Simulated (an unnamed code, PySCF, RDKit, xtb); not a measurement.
**C2H5ISn: ranking a sample of isomers**

A sample of isomers of C2H5ISn is drawn. Aim: find which of them has the lowest free energy at 298.15 K, then its properties. The sample is small against all isomers, and the most stable one of this formula need not be in it. One structure proposed beforehand is put among the starts (marked given), to see whether the search confirms or beats it.

Plan: many cheap relaxations first (GFN2-xTB), then density-functional screening, relaxation at r2SCAN-D4/def2-SVP, vibrations and a final energy. The numbers are computed, not measured.

6 further runs of the same task are left out: 6 set aside as unsound or not needed.

### 1 Candidates

Isomers were drawn by moving bonds and hydrogen atoms under normal valences; this is a sample, not all of them. O–O, O–halogen and N–halogen bonds and N–N–N chains are not drawn. That gives 14 candidates.

```
label                SMILES     spin
 c019  [CH2]=[Sn]([CH3])[I]  singlet
 c148  [I][SnH]1[CH2][CH2]1  singlet
 c166      C/[CH]=[SnH]\[I]  singlet
 c175         [SnH2]=[CH]CI  singlet
 c226    [CH3]/[SnH]=[CH]/I  singlet
 c241    [CH3]/[SnH]=[CH]\I  singlet
 c253       [SnH3]/[CH]=C/I  singlet
 c387        C=[C]([SnH3])I  singlet
 c400  I[C@@H]1[CH2][SnH2]1  singlet
 c461        C[C](=[SnH2])I  singlet
 c492      C/[CH]=[SnH]/[I]  singlet
 c582     [CH2]=[SnH][CH2]I  singlet
 c784       [SnH3]/[CH]=C\I  singlet
 c872       C=[CH][SnH2][I]  singlet
```

Candidates are built by distance geometry, with a force field where one applies, in up to four conformers (letters a to d). 4 starts with atoms placed at random are added, to find patterns that the rules miss.

### 2 First filter: tight binding

All 23 starts are relaxed the same way. One of them, c667 (atoms placed at random), in full:

start.xyz reads:

```xyz
9
c667
C      0.940740    -1.952380     0.263170
C     -1.354730     0.736670    -0.139980
I      0.787910     1.029110     1.211370
Sn    -1.277460    -2.095360     0.190570
H     -0.987650    -1.198370    -1.842560
H     -0.576290     1.698380     1.446550
H      0.250110    -1.282880     0.655660
H     -0.950250     0.014230    -0.689740
H      0.922970     0.220820    -0.771210
```

On the command line:

```console
$ xtb start.xyz --gfn 2 --opt
```

The log of the run, cut to the lines that bear on the results:

```text
* xtb version 6.7.1
[...]
          :  # basis functions                  33          :
[...]
          :  # electrons                        24          :
[...]
          :  Hamiltonian                  GFN2-xTB          :
[...]
          :  net charge                          0          :
          :  unpaired electrons                  0          :
[...]
   *** convergence criteria satisfied after 34 iterations ***
[...]
   *** GEOMETRY OPTIMIZATION CONVERGED AFTER 85 ITERATIONS ***
[...]
   *** convergence criteria satisfied after 3 iterations ***
[...]
         ::                     SUMMARY                     ::
         :::::::::::::::::::::::::::::::::::::::::::::::::::::
         :: total energy             -12.704016709889 Eh    ::
         :: gradient norm              0.000687843551 Eh/a0 ::
         :: HOMO-LUMO gap              2.711173987725 eV    ::
         ::.................................................::
         :: SCC energy               -12.818838078592 Eh    ::
         :: -> isotropic ES            0.006582290127 Eh    ::
         :: -> anisotropic ES          0.006348457989 Eh    ::
         :: -> anisotropic XC          0.004578721750 Eh    ::
         :: -> dispersion             -0.007061602553 Eh    ::
         :: repulsion energy           0.114821368704 Eh    ::
         :: add. restraining           0.000000000000 Eh    ::
         :: total charge               0.000000000000 e     ::
         :::::::::::::::::::::::::::::::::::::::::::::::::::::
[...]
        12        2.0000           -0.3783265             -10.2948 (HOMO)
        13                         -0.2786926              -7.5836 (LUMO)
[...]
          | TOTAL ENERGY              -12.704016709889 Eh   |
          | GRADIENT NORM               0.000687843551 Eh/α |
          | HOMO-LUMO GAP               2.711173987725 eV   |
           -------------------------------------------------
[...]
```

### 3 The minima found

23 of the 23 relaxations converged; 3 ended on a minimum already found. 20 distinct structures remain:

```
label             start                 SMILES after     spin  energy (kcal/mol)           note
c492a             drawn          [CH3][CH2][Sn][I] ‡  singlet                0.0  bonds changed
c166a             drawn          [CH3][CH2][Sn][I] ‡  singlet                0.1  bonds changed
c148a             given        [CH2][CH2].[SnH][I] ‡  singlet               13.7     fell apart
 c847            random        [CH3][Sn]1[CH2][I]1 ‡  singlet               54.7               
c872a             drawn              C=[CH][SnH2][I]  singlet               59.9               
c872b             drawn              C=[CH][SnH2][I]  singlet               60.3               
c400a             drawn        [CH2][CH][I].[SnH2] ‡  singlet               68.6     fell apart
c019b             drawn         [CH2]=[Sn]([CH3])[I]  singlet               70.1               
c019a             drawn         [CH2]=[Sn]([CH3])[I]  singlet               70.3               
 c667            random        [CH2][CH][SnH].[IH] ‡  singlet               74.1     fell apart
c784a             drawn              [SnH3]/[CH]=C\I  singlet               95.0               
c461a             drawn        [CH3][C]([SnH2])[I] ‡  singlet               95.8               
c253a             drawn              [SnH3]/[CH]=C/I  singlet               96.6               
c387a             drawn               C=[C]([SnH3])I  singlet               96.7               
c175b             drawn                [SnH2]=[CH]CI  singlet              105.0               
 c876  random and drawn          [CH3][SnH][CH][I] ‡  singlet              111.5               
c226a             drawn          [CH3][SnH][CH][I] ‡  singlet              112.6               
c582b             drawn            [CH2]=[SnH][CH2]I  singlet              118.4               
c582a             drawn            [CH2]=[SnH][CH2]I  singlet              119.2               
 c659            random  [CH]1[Sn][CH2][I]1.[H][H] ‡  singlet              151.5     fell apart
```

‡ marks the bonded skeleton alone, with all bonds drawn single: no Lewis structure was assigned that passes a check against the bond lengths.

### 4 Screening with a density functional

A choice of the minima (the low ones first, few conformers of a pattern, up to a cap) and the lowest that fell apart get a single point at r2SCAN-D4/def2-SVP on the tight-binding geometry, and one at HF/STO-3G for comparison. The lowest singlets are also tried as triplets at the same geometry (label ending in t). The first, c492a:

input.yaml reads:

```yaml
crystal:
  periodic: [false, false, false]
  atoms:
    - symbol: C
      position_ang: [-1.340672, 1.341246, 0.939743]
    - symbol: C
      position_ang: [0.042574, 0.862679, 0.488309]
    - symbol: I
      position_ang: [3.556581, -0.300108, 0.796027]
    - symbol: Sn
      position_ang: [1.795036, 1.485374, 1.814899]
    - symbol: H
      position_ang: [-2.110917, 1.012823, 0.241439]
    - symbol: H
      position_ang: [-1.592886, 0.939544, 1.921321]
    - symbol: H
      position_ang: [-1.387213, 2.429058, 0.995290]
    - symbol: H
      position_ang: [0.227197, 1.243951, -0.526468]
    - symbol: H
      position_ang: [0.016469, -0.229971, 0.387557]
basis:
  gaussian:
    orbitals: def2-SVP
scf:
  lower_state_search: off
hamiltonian:
  xc: {name: r2SCAN}
  dispersion: d4
```

On the command line:

```console
$ dft run input.yaml --threads 2 --pin off --max-ram 4350MiB --events-out events.jsonl --progress --plain --runs-dir runs
```

The log of the run, cut to the lines that bear on the results:

```text
Warning: RAYON_NUM_THREADS=2 ignored (pool sized by the plan → 2); use --threads N
Functional definition: r2SCAN
  name "r2SCAN"
[...]
1213 factors; their error is unknown
[...]
mean field -16091.31466396 eV, -591.3449068158 hartree, gradient 3.7e-6 eV, S^2 0.000000; 0 other end points of the search recorded, 0 dependent functions left out
reference -16091.31467410 eV, -591.3449071885 hartree; 32, 32 occupied and 73, 73 virtual orbitals, 1213 factors
Total energy: -16091.36669265 eV, -591.3468188349 hartree
Checks for a lower state left out: stability, starts, cluster_reference, orbital_swaps, neighbouring_geometries, increment
```

Run time: 1.4 s. Hardware: 2 threads of Intel Xeon Platinum 8488C (Sapphire Rapids), shared host.

Relative energies in kcal/mol, each column from its lowest structure that stays in one piece:

```
 label                 SMILES     spin  GFN2-xTB  HF/STO-3G  r2SCAN-D4/def2-SVP
 c166a    [CH3][CH2][Sn][I] ‡  singlet       0.1        0.9                 0.0
 c492a    [CH3][CH2][Sn][I] ‡  singlet       0.0        0.0                 0.1
 c148a  [CH2][CH2].[SnH][I] ‡  singlet      13.7       58.9                22.3
 c872a        C=[CH][SnH2][I]  singlet      59.9        8.4                33.8
c166at    [CH3][CH2][Sn][I] ‡  triplet         –          –                34.9
  c847  [CH3][Sn]1[CH2][I]1 ‡  singlet      54.7       44.0                40.7
c872at        C=[CH][SnH2][I]  triplet         –          –               127.8
```

‡ marks the bonded skeleton alone, with all bonds drawn single: no Lewis structure was assigned that passes a check against the bond lengths.

### 5 Third filter: density-functional geometries

3 candidates are relaxed at r2SCAN-D4/def2-SVP (chosen among the lowest in one piece). The first, c166a:

input.yaml reads:

```yaml
crystal:
  periodic: [false, false, false]
  atoms:
    - symbol: C
      position_ang: [-0.948502, 1.242733, 1.216544]
    - symbol: C
      position_ang: [-0.201305, 0.597529, 0.049166]
    - symbol: I
      position_ang: [2.722786, 1.382821, 2.369310]
    - symbol: Sn
      position_ang: [2.029202, 1.022220, -0.224391]
    - symbol: H
      position_ang: [-2.006501, 0.981430, 1.193913]
    - symbol: H
      position_ang: [-0.543144, 0.910744, 2.169609]
    - symbol: H
      position_ang: [-0.872419, 2.328954, 1.177299]
    - symbol: H
      position_ang: [-0.710149, 0.880851, -0.883392]
    - symbol: H
      position_ang: [-0.322618, -0.493518, 0.121900]
basis:
  gaussian:
    orbitals: def2-SVP
hamiltonian:
  xc: r2scan
  dispersion: d4
scf:
  lower_state_search: off
relax:
  f_tol: 0.003
```

On the command line:

```console
$ dft run input.yaml --threads 2 --pin off --max-ram 4350MiB --events-out events.jsonl --progress --plain --runs-dir runs
```

The log of the run:

```text
Warning: RAYON_NUM_THREADS=2 ignored (pool sized by the plan → 2); use --threads N
The last accepted step is kept in runs//last_step.txt (removed where the run ends without a failure and the disk answers)
[... 2 set-up lines as earlier in the session ...]
  parameter k0 = 0.174
  parameter k1 = 0.065
  parameter a1 = 4.9479
  exchange = r2scan_x(k0 = k0, k1 = k1, a1 = a1)
  correlation = r2scan_c
these checks for a lower state are left out or cut short: stability, starts, cluster_reference, orbital_swaps, neighbouring_geometries, increment
1213 factors; their error is unknown
mean field evaluation 1: about -16081.8257 eV, gradient 5.9e1 eV
mean field evaluation 2: about -16007.3570 eV, gradient 1.3e2 eV
mean field evaluation 4: about -16091.1935 eV, gradient 7.2e0 eV
mean field evaluation 8: about -16091.3417 eV, gradient 3.0e-1 eV
mean field evaluation 16: about -16091.3135 eV, gradient 6.9e-4 eV
mean field -16091.31352689 eV, -591.3448650291 hartree, gradient 4.8e-6 eV, S^2 0.000000; 0 other end points of the search recorded, 0 dependent functions left out
the calculation of the forces begins
reference -16091.31353685 eV, -591.3448653951 hartree; 32, 32 occupied and 73, 73 virtual orbitals, 1213 factors
relax step   1: F+E_penalty+E_count = -16091.36918572 eV  Δ(F+E_penalty+E_count) = +0.000e0 eV  max|allowed force component| = 6.671e-1 eV/Å  Δτ_max = 0.0000 Å  (20 SCF iters, accepted)
these checks for a lower state are left out or cut short: stability, starts, cluster_reference, orbital_swaps, neighbouring_geometries, increment
1213 factors; their error is unknown
mean field -16091.34964302 eV, -591.3461922723 hartree, gradient 2.3e-6 eV, S^2 0.000000; 0 other end points of the search recorded, 0 dependent functions left out
the calculation of the forces begins
reference -16091.34965291 eV, -591.3461926360 hartree; 32, 32 occupied and 73, 73 virtual orbitals, 1213 factors
relax step   2: F+E_penalty+E_count = -16091.40599500 eV  Δ(F+E_penalty+E_count) = -3.681e-2 eV  max|allowed force component| = 4.202e-1 eV/Å  Δτ_max = 0.1432 Å  (20 SCF iters, accepted)
these checks for a lower state are left out or cut short: stability, starts, cluster_reference, orbital_swaps, neighbouring_geometries, increment
1213 factors; their error is unknown
mean field evaluation 32: about -16091.3905 eV, gradient 2.9e0 eV
mean field -16091.38211851 eV, -591.3473857248 hartree, gradient 1.3e-6 eV, S^2 0.000000; 0 other end points of the search recorded, 0 dependent functions left out
the calculation of the forces begins
reference -16091.38212845 eV, -591.3473860901 hartree; 32, 32 occupied and 73, 73 virtual orbitals, 1213 factors
relax step   3: F+E_penalty+E_count = -16091.43810822 eV  Δ(F+E_penalty+E_count) = -3.211e-2 eV  max|allowed force component| = 1.548e-1 eV/Å  Δτ_max = 0.0699 Å  (20 SCF iters, accepted)
[... from here on, the SCF cycles and remarks between the steps are left out ...]
relax step   4: F+E_penalty+E_count = -16091.43905524 eV  Δ(F+E_penalty+E_count) = -9.470e-4 eV  max|allowed force component| = 9.895e-2 eV/Å  Δτ_max = 0.0060 Å  (22 SCF iters, accepted)
relax step   5: F+E_penalty+E_count = -16091.43960170 eV  Δ(F+E_penalty+E_count) = -5.465e-4 eV  max|allowed force component| = 6.447e-2 eV/Å  Δτ_max = 0.0256 Å  (21 SCF iters, accepted)
relax step   6: F+E_penalty+E_count = -16091.44036781 eV  Δ(F+E_penalty+E_count) = -7.661e-4 eV  max|allowed force component| = 6.829e-2 eV/Å  Δτ_max = 0.0759 Å  (19 SCF iters, accepted)
relax step   7: F+E_penalty+E_count = -16091.44065541 eV  Δ(F+E_penalty+E_count) = -2.876e-4 eV  max|allowed force component| = 6.542e-2 eV/Å  Δτ_max = 0.0217 Å  (21 SCF iters, accepted)
relax step   8: F+E_penalty+E_count = -16091.44105964 eV  Δ(F+E_penalty+E_count) = -4.042e-4 eV  max|allowed force component| = 1.106e-1 eV/Å  Δτ_max = 0.1254 Å  (19 SCF iters, accepted)
relax step   9: F+E_penalty+E_count = -16091.44150173 eV  Δ(F+E_penalty+E_count) = -4.421e-4 eV  max|allowed force component| = 4.412e-2 eV/Å  Δτ_max = 0.0266 Å  (21 SCF iters, accepted)
relax step  10: F+E_penalty+E_count = -16091.44169432 eV  Δ(F+E_penalty+E_count) = -1.926e-4 eV  max|allowed force component| = 3.248e-2 eV/Å  Δτ_max = 0.0217 Å  (21 SCF iters, accepted)
relax step  11: F+E_penalty+E_count = -16091.44248705 eV  Δ(F+E_penalty+E_count) = -7.927e-4 eV  max|allowed force component| = 4.296e-3 eV/Å  Δτ_max = 0.0423 Å  (19 SCF iters, accepted)
relax step  12: F+E_penalty+E_count = -16091.44287678 eV  Δ(F+E_penalty+E_count) = -3.897e-4 eV  max|allowed force component| = 5.757e-2 eV/Å  Δτ_max = 0.0864 Å  (18 SCF iters, accepted)
relax step  13: F+E_penalty+E_count = -16091.44324112 eV  Δ(F+E_penalty+E_count) = -3.643e-4 eV  max|allowed force component| = 3.261e-2 eV/Å  Δτ_max = 0.0077 Å  (22 SCF iters, accepted)
relax step  14: F+E_penalty+E_count = -16091.44359071 eV  Δ(F+E_penalty+E_count) = -3.496e-4 eV  max|allowed force component| = 1.365e-2 eV/Å  Δτ_max = 0.0286 Å  (21 SCF iters, accepted)
relax step  15: F+E_penalty+E_count = -16091.44392079 eV  Δ(F+E_penalty+E_count) = -3.301e-4 eV  max|allowed force component| = 2.440e-2 eV/Å  Δτ_max = 0.0588 Å  (19 SCF iters, accepted)
relax step  16: F+E_penalty+E_count = -16091.44294085 eV  Δ(F+E_penalty+E_count) = +9.799e-4 eV  max|allowed force component| = 9.915e-2 eV/Å  Δτ_max = 0.1161 Å  (19 SCF iters, rejected (line search))
relax step  17: F+E_penalty+E_count = -16091.44413483 eV  Δ(F+E_penalty+E_count) = -2.140e-4 eV  max|allowed force component| = 2.345e-2 eV/Å  Δτ_max = 0.0574 Å  (20 SCF iters, accepted)
relax step  18: F+E_penalty+E_count = -16091.44414189 eV  Δ(F+E_penalty+E_count) = -7.062e-6 eV  max|allowed force component| = 3.036e-2 eV/Å  Δτ_max = 0.0356 Å  (20 SCF iters, accepted)
relax step  19: F+E_penalty+E_count = -16091.44423786 eV  Δ(F+E_penalty+E_count) = -9.597e-5 eV  max|allowed force component| = 1.040e-2 eV/Å  Δτ_max = 0.0061 Å  (14 SCF iters, accepted)
relax step  20: F+E_penalty+E_count = -16091.44425361 eV  Δ(F+E_penalty+E_count) = -1.575e-5 eV  max|allowed force component| = 1.480e-3 eV/Å  Δτ_max = 0.0025 Å  (14 SCF iters, accepted)
relax step  21: F+E_penalty+E_count = -16091.44425623 eV  Δ(F+E_penalty+E_count) = -2.619e-6 eV  max|allowed force component| = 1.340e-3 eV/Å  Δτ_max = 0.0059 Å  (13 SCF iters, accepted)
these checks for a lower state are left out or cut short: stability, starts, cluster_reference, orbital_swaps, neighbouring_geometries, increment
1213 factors; their error is unknown
mean field -16091.38812276 eV, -591.3476063769 hartree, gradient 1.5e-6 eV, S^2 0.000000; 0 other end points of the search recorded, 0 dependent functions left out
the calculation of the forces begins
reference -16091.38813273 eV, -591.3476067433 hartree; 32, 32 occupied and 73, 73 virtual orbitals, 1213 factors
relax step  22: F+E_penalty+E_count = -16091.44425726 eV  Δ(F+E_penalty+E_count) = -1.036e-6 eV  max|allowed force component| = 6.766e-4 eV/Å  Δτ_max = 0.0053 Å  (13 SCF iters, accepted)
Total energy: -16091.44426723 eV, -591.3496696482 hartree
Atom 0 at    -0.916191     1.176265     1.262189 Å, force    -0.000041    -0.000427    -0.000240 eV/Å
Atom 1 at    -0.209847     0.591205     0.047989 Å, force    -0.000568    -0.000134    -0.000677 eV/Å
Atom 2 at     2.593541     1.873514     2.239333 Å, force    -0.000171    -0.000097    -0.000209 eV/Å
Atom 3 at     2.001911     0.615948    -0.146133 Å, force     0.000246     0.000055     0.000185 eV/Å
Atom 4 at    -2.012902     1.073639     1.183244 Å, force     0.000260     0.000292     0.000183 eV/Å
Atom 5 at    -0.603518     0.680155     2.194608 Å, force     0.000004     0.000159    -0.000245 eV/Å
Atom 6 at    -0.692064     2.247367     1.387857 Å, force    -0.000142    -0.000047     0.000220 eV/Å
Atom 7 at    -0.550651     1.075974    -0.890003 Å, force     0.000212    -0.000075     0.000456 eV/Å
Atom 8 at    -0.462927    -0.480304    -0.089126 Å, force     0.000201     0.000275     0.000327 eV/Å
Dipole moment:    -0.258328    -0.247011    -0.452993 e Å
Checks for a lower state left out: stability, starts, cluster_reference, orbital_swaps, neighbouring_geometries, increment
```

Wall time 37 s (2 threads of Intel Xeon Platinum 8488C (Sapphire Rapids), shared host).

Energy change by step (eV): 0.0000, -0.0368, -0.0689, -0.0699, -0.0704, -0.0712, -0.0715, -0.0719, -0.0723, -0.0725, -0.0733, -0.0737, -0.0741, -0.0744, -0.0747, -0.0738, -0.0749, -0.0750, -0.0751, -0.0751, -0.0751, -0.0751.

After the run. Bond lengths: C1–C2 1.522 Å, C2–Sn4 2.220 Å, I3–Sn4 2.761 Å, C1–H5 1.104 Å, C1–H6 1.101 Å, C1–H7 1.101 Å, C2–H8 1.109 Å, C2–H9 1.109 Å. Some angles: C1–C2–Sn4 121.9°, C2–Sn4–I3 98.2°, C1–C2–H8 111.3°, C1–C2–H9 111.3°, Sn4–C2–H8 103.1°, Sn4–C2–H9 103.1°, C2–C1–H5 111.6°, C2–C1–H6 111.7°, C2–C1–H7 111.7°, H8–C2–H9 104.3°.

[end of part 1 of 3]
